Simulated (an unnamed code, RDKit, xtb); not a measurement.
# C2H8BFSi: ranking a sample of isomers

Which of a sample of isomers of C2H8BFSi is the most stable in the gas at 298.15 K, and what are its properties? The sample is small against all isomers, and the most stable one of this formula need not be in it.

Plan: many cheap relaxations first (GFN2-xTB), then density-functional screening, relaxation at PBE-D3(BJ)/def2-SVP, vibrations (at GFN2-xTB) and a final energy. The numbers are computed, not measured.

## 1. Candidates

Isomers were taken from a list of plausible structures; this is a sample, not all of them. That gives 5 candidates.

Candidates are built by distance geometry, with a force field where one applies, in up to four conformers (letters a to d).

## 2. Cheap relaxation of all starts

All 12 starts are relaxed the same way. One of them, c638a (taken from a list of positional isomers, embedded by distance geometry and UFF), in full:

Contents of start.xyz:

```xyz
13
c638a
C      0.462578     0.070441    -1.542941
C      0.672422     0.547524     1.486729
B      0.865228    -0.972684    -2.711658
F      0.243386    -2.095253     0.405024
Si     1.019929    -0.615842     0.103839
H      2.038756    -1.216062    -2.899985
H      0.031680    -1.392377    -3.379937
H     -0.583321     0.219551    -1.503747
H      0.997315     1.060756    -1.720596
H      2.468413    -0.889281     0.104228
H      1.181429     1.518500     1.328406
H      0.952943     0.167960     2.432872
H     -0.453924     0.745163     1.484733
```

Run with:

```bash
$ xtb start.xyz --gfn 2 --opt
```

The log of the run, shortened:

```text
* xtb version 6.7.1
[...]
          :  # basis functions                  34          :
[...]
          :  # electrons                        30          :
[...]
          :  Hamiltonian                  GFN2-xTB          :
[...]
          :  net charge                          0          :
          :  unpaired electrons                  0          :
[...]
   *** convergence criteria satisfied after 13 iterations ***
[...]
   *** GEOMETRY OPTIMIZATION CONVERGED AFTER 12 ITERATIONS ***
[...]
   *** convergence criteria satisfied after 3 iterations ***
[...]
         ::                     SUMMARY                     ::
         :::::::::::::::::::::::::::::::::::::::::::::::::::::
         :: total energy             -16.100382727682 Eh    ::
         :: gradient norm              0.000583765693 Eh/a0 ::
         :: HOMO-LUMO gap              4.398438311844 eV    ::
         ::.................................................::
         :: SCC energy               -16.268012387689 Eh    ::
         :: -> isotropic ES            0.049399894079 Eh    ::
         :: -> anisotropic ES          0.005077748883 Eh    ::
         :: -> anisotropic XC          0.002269917129 Eh    ::
         :: -> dispersion             -0.006973085744 Eh    ::
         :: repulsion energy           0.167629660007 Eh    ::
         :: add. restraining           0.000000000000 Eh    ::
         :: total charge              -0.000000000000 e     ::
         :::::::::::::::::::::::::::::::::::::::::::::::::::::
[...]
        15        2.0000           -0.4010168             -10.9122 (HOMO)
        16                         -0.2393771              -6.5138 (LUMO)
[...]
     #   Z          covCN         q      C6AA      α(0)
     1   6 C        3.624    -0.231    25.644     7.298
     2   6 C        3.650    -0.208    24.987     7.180
     3   5 B        2.822     0.231    17.818     7.051
     4   9 F        0.705    -0.280    12.102     4.108
     5  14 Si       3.415     0.571   103.688    19.980
     6   1 H        0.939    -0.109     5.894     3.796
     7   1 H        0.939    -0.100     5.552     3.684
     8   1 H        0.925     0.040     2.444     2.445
     9   1 H        0.925     0.029     2.605     2.524
    10   1 H        0.920    -0.065     4.493     3.315
    11   1 H        0.925     0.036     2.505     2.475
    12   1 H        0.925     0.036     2.504     2.475
    13   1 H        0.925     0.050     2.324     2.384
[...]
     #   Z sym  total        # sym  WBO       # sym  WBO       # sym  WBO
 ---------------------------------------------------------------------------
     1   6 C    3.970 --     3 B    1.122     9 H    0.969     8 H    0.964
                             5 Si   0.812
     2   6 C    3.983 --    11 H    0.991    12 H    0.989    13 H    0.980
                             5 Si   0.902
     3   5 B    3.200 --     1 C    1.122     7 H    0.982     6 H    0.981
     4   9 F    1.177 --     5 Si   1.073
     5  14 Si   3.783 --     4 F    1.073     2 C    0.902    10 H    0.879
                             1 C    0.812
     6   1 H    0.988 --     3 B    0.981
     7   1 H    0.990 --     3 B    0.982
     8   1 H    0.998 --     1 C    0.964
     9   1 H    0.999 --     1 C    0.969
    10   1 H    0.996 --     5 Si   0.879
[...]
molecular dipole:
                 x           y           z       tot (Debye)
 q only:        0.324       0.643       0.259
   full:        0.216       0.916       0.246       2.473
molecular quadrupole (traceless):
[...]
          | TOTAL ENERGY              -16.100382727682 Eh   |
          | GRADIENT NORM               0.000583765693 Eh/α |
          | HOMO-LUMO GAP               4.398438311844 eV   |
           -------------------------------------------------
[...]
```

## 3. What the search left

12 of the 12 relaxations converged; 2 ended on a minimum already found. 10 distinct structures remain:

```tsv
label	start	SMILES after	spin	energy (kcal/mol)
c638a	drawn	BC[Si@@H](C)F	singlet	0.0
c638b	drawn	BC[Si@@H](C)F	singlet	0.0
c667a	drawn	B[Si](C)(C)F	singlet	14.6
c148a	drawn	B[C@@H](F)[SiH2]C	singlet	43.3
c148b	drawn	B[C@@H](F)[SiH2]C	singlet	43.3
c091a	drawn	BC[SiH2]CF	singlet	44.3
c091c	drawn	BC[SiH2]CF	singlet	44.9
c091b	drawn	BC[SiH2]CF	singlet	45.2
c168b	drawn	B[Si@@H](C)CF	singlet	58.0
c168a	drawn	B[Si@@H](C)CF	singlet	58.3
```

## 4. Second filter: single points

A choice of the minima (the low ones first, few conformers of a pattern, up to a cap) and the lowest that fell apart get a single point at r2SCAN-D4/def2-SVP on the tight-binding geometry, and one at HF/STO-3G for comparison. The lowest singlets are also tried as triplets at the same geometry (label ending in t). The first, c638a:

Contents of input.yaml:

```yaml
crystal:
  periodic: [false, false, false]
  atoms:
    - symbol: C
      position_ang: [0.571765, 0.120344, -1.613220]
    - symbol: C
      position_ang: [0.587293, 0.552125, 1.486488]
    - symbol: B
      position_ang: [0.838582, -0.956099, -2.695019]
    - symbol: F
      position_ang: [0.290940, -1.995882, 0.303052]
    - symbol: Si
      position_ang: [1.093175, -0.606739, 0.074441]
    - symbol: H
      position_ang: [1.902589, -1.049903, -3.174440]
    - symbol: H
      position_ang: [-0.003525, -1.700945, -3.013921]
    - symbol: H
      position_ang: [-0.476617, 0.407468, -1.530082]
    - symbol: H
      position_ang: [1.156372, 1.028855, -1.751169]
    - symbol: H
      position_ang: [2.491460, -1.016304, 0.146355]
    - symbol: H
      position_ang: [1.082043, 1.515842, 1.417057]
    - symbol: H
      position_ang: [0.847647, 0.118600, 2.447363]
    - symbol: H
      position_ang: [-0.484890, 0.731033, 1.490062]
basis:
  gaussian: {orbitals: def2-SVP}
hamiltonian: {xc: {name: r2SCAN}, dispersion: d4}
output: {orbitals: {seedname: orbitals}}
scf: {lower_state_search: "off"}
```

Run with:

```bash
$ dft run input.yaml --threads 2 --pin off --max-ram 5220MiB --events-out events.jsonl --progress --plain --runs-dir runs
```

The log of the run, shortened:

```text
Warning: RAYON_NUM_THREADS=2 ignored (pool sized by the plan → 2); use --threads N
Functional definition: r2SCAN
  name "r2SCAN"
[...]
1278 factors; their error is unknown
[...]
mean field -13466.31942432 eV, -494.8781110444 hartree, gradient 7.4e-6 eV, S^2 0.000000; 0 other end points of the search recorded, 0 dependent functions left out
reference -13466.31943533 eV, -494.8781114490 hartree; 24, 24 occupied and 90, 90 virtual orbitals, 1278 factors
Total energy: -13466.38223945 eV, -494.8804194582 hartree
Checks for a lower state left out: stability, starts, cluster_reference, orbital_swaps, neighbouring_geometries, increment
```

Run time: 1.7 s. Hardware: 2 threads of Intel Xeon at 2.70GHz, shared host; peak memory 0.15 GiB.

Relative energies in kcal/mol, each column from its lowest structure that stays in one piece:

```tsv
label	SMILES	spin	GFN2-xTB	HF/STO-3G	r2SCAN-D4/def2-SVP
c638b	BC[Si@@H](C)F	singlet	0.0	0.1	0.0
c638a	BC[Si@@H](C)F	singlet	0.0	0.0	0.2
c667a	B[Si](C)(C)F	singlet	14.6	9.0	15.1
c148a	B[C@@H](F)[SiH2]C	singlet	43.3	27.5	55.9
c667at	B[Si](C)(C)F	triplet	–	–	78.0
c638bt	BC[Si@@H](C)F	triplet	–	–	114.2
```

## 5. Relaxing the best candidates

3 candidates are relaxed at PBE-D3(BJ)/def2-SVP (chosen among the lowest in one piece, one conformer a pattern). The first, c638b:

Contents of input.yaml:

```yaml
crystal:
  periodic: [false, false, false]
  atoms:
    - {symbol: C, position_ang: [2.153544, -0.262676, -0.952164]}
    - {symbol: C, position_ang: [-0.852763, -0.472255, 0.060407]}
    - {symbol: B, position_ang: [2.442148, 0.939364, -0.016106]}
    - {symbol: F, position_ang: [-0.049426, 1.197174, -2.073826]}
    - {symbol: Si, position_ang: [0.300220, -0.244473, -1.422854]}
    - {symbol: H, position_ang: [2.795925, 1.962553, -0.458554]}
    - {symbol: H, position_ang: [2.277620, 0.838644, 1.139503]}
    - {symbol: H, position_ang: [2.712480, -0.227984, -1.886264]}
    - {symbol: H, position_ang: [2.342886, -1.228883, -0.486889]}
    - {symbol: H, position_ang: [0.026202, -1.174235, -2.516356]}
    - {symbol: H, position_ang: [-0.726447, -1.445837, 0.523316]}
    - {symbol: H, position_ang: [-0.664784, 0.281212, 0.821028]}
    - {symbol: H, position_ang: [-1.893285, -0.384122, -0.239421]}
basis:
  gaussian: {orbitals: def2-SVP}
hamiltonian: {xc: {name: PBE}, dispersion: d3bj}
scf: {lower_state_search: "off"}
relax: {f_tol: 0.006}
```

Run with:

```bash
$ dft run input.yaml --threads 2 --pin off --max-ram 5220MiB --events-out events.jsonl --progress --plain --runs-dir runs
```

The log of the run, shortened:

```text
Warning: RAYON_NUM_THREADS=2 ignored (pool sized by the plan → 2); use --threads N
[...]
Functional definition: PBE
  name "PBE"
[...]
1278 factors; their error is unknown
[...]
mean field -13458.75516402 eV, -494.6001296059 hartree, gradient 3.2e-6 eV, S^2 0.000000; 0 other end points of the search recorded, 0 dependent functions left out
[...]
reference -13458.75520406 eV, -494.6001310773 hartree; 24, 24 occupied and 90, 90 virtual orbitals, 1278 factors
relax step   1: F+E_penalty+E_count = -13459.01918777 eV  Δ(F+E_penalty+E_count) = +0.000e0 eV  max|allowed force component| = 1.171e0 eV/Å  Δτ_max = 0.0000 Å  (19 SCF iters, accepted)
[...]
relax step   4: F+E_penalty+E_count = -13459.18343681 eV  Δ(F+E_penalty+E_count) = -2.165e-3 eV  max|allowed force component| = 1.135e-1 eV/Å  Δτ_max = 0.0246 Å  (20 SCF iters, accepted)
[...]
Atom 4 at     0.297619    -0.202983    -1.421131 Å, force     0.003580     0.001517    -0.001684 eV/Å
Atom 5 at     2.879315     1.976606    -0.453335 Å, force     0.000893    -0.001553    -0.000634 eV/Å
Atom 6 at     2.170056     0.854072     1.165207 Å, force     0.002517    -0.000479    -0.002247 eV/Å
Atom 7 at     2.689749    -0.250885    -1.928089 Å, force    -0.000103    -0.001072     0.001589 eV/Å
Atom 8 at     2.219967    -1.255546    -0.477241 Å, force     0.001224     0.001364    -0.000181 eV/Å
Atom 9 at     0.040090    -1.222589    -2.495917 Å, force    -0.000658     0.001362     0.001237 eV/Å
Atom 10 at    -0.614768    -1.456280     0.525063 Å, force    -0.001209     0.001786    -0.000481 eV/Å
Atom 11 at    -0.657638     0.312098     0.826158 Å, force     0.000016    -0.000611    -0.001540 eV/Å
Atom 12 at    -1.883027    -0.448948    -0.246504 Å, force     0.001428    -0.000059     0.000602 eV/Å
Dipole moment:    -0.045629    -0.417368     0.124039 e Å
Checks for a lower state left out: stability, starts, cluster_reference, orbital_swaps, neighbouring_geometries, increment
```

Wall time 17 s (2 threads of Intel Xeon at 2.70GHz, shared host); peak memory 0.16 GiB.

Energy change by step (eV): 0.0000, -0.1473, -0.1621, -0.1642, -0.1649, -0.1657, -0.1656, -0.1658, -0.1658, -0.1659, -0.1659, -0.1659.

After the run. Bond lengths: C1–B3 1.543 Å, C1–Si5 1.900 Å, C2–Si5 1.871 Å, F4–Si5 1.647 Å, B3–H6 1.217 Å, B3–H7 1.220 Å, C1–H8 1.109 Å, C1–H9 1.113 Å, Si5–H10 1.504 Å, C2–H11 1.110 Å, C2–H12 1.108 Å, C2–H13 1.109 Å. Some angles: B3–C1–Si5 108.0°, C1–Si5–C2 112.6°, C1–Si5–F4 108.5°, C2–Si5–F4 108.7°, C1–B3–H6 121.1°, C1–B3–H7 120.4°, B3–C1–H8 115.5°, B3–C1–H9 114.1°, Si5–C1–H8 105.7°, Si5–C1–H9 101.6°.

(Continued in part 2 of 2.)
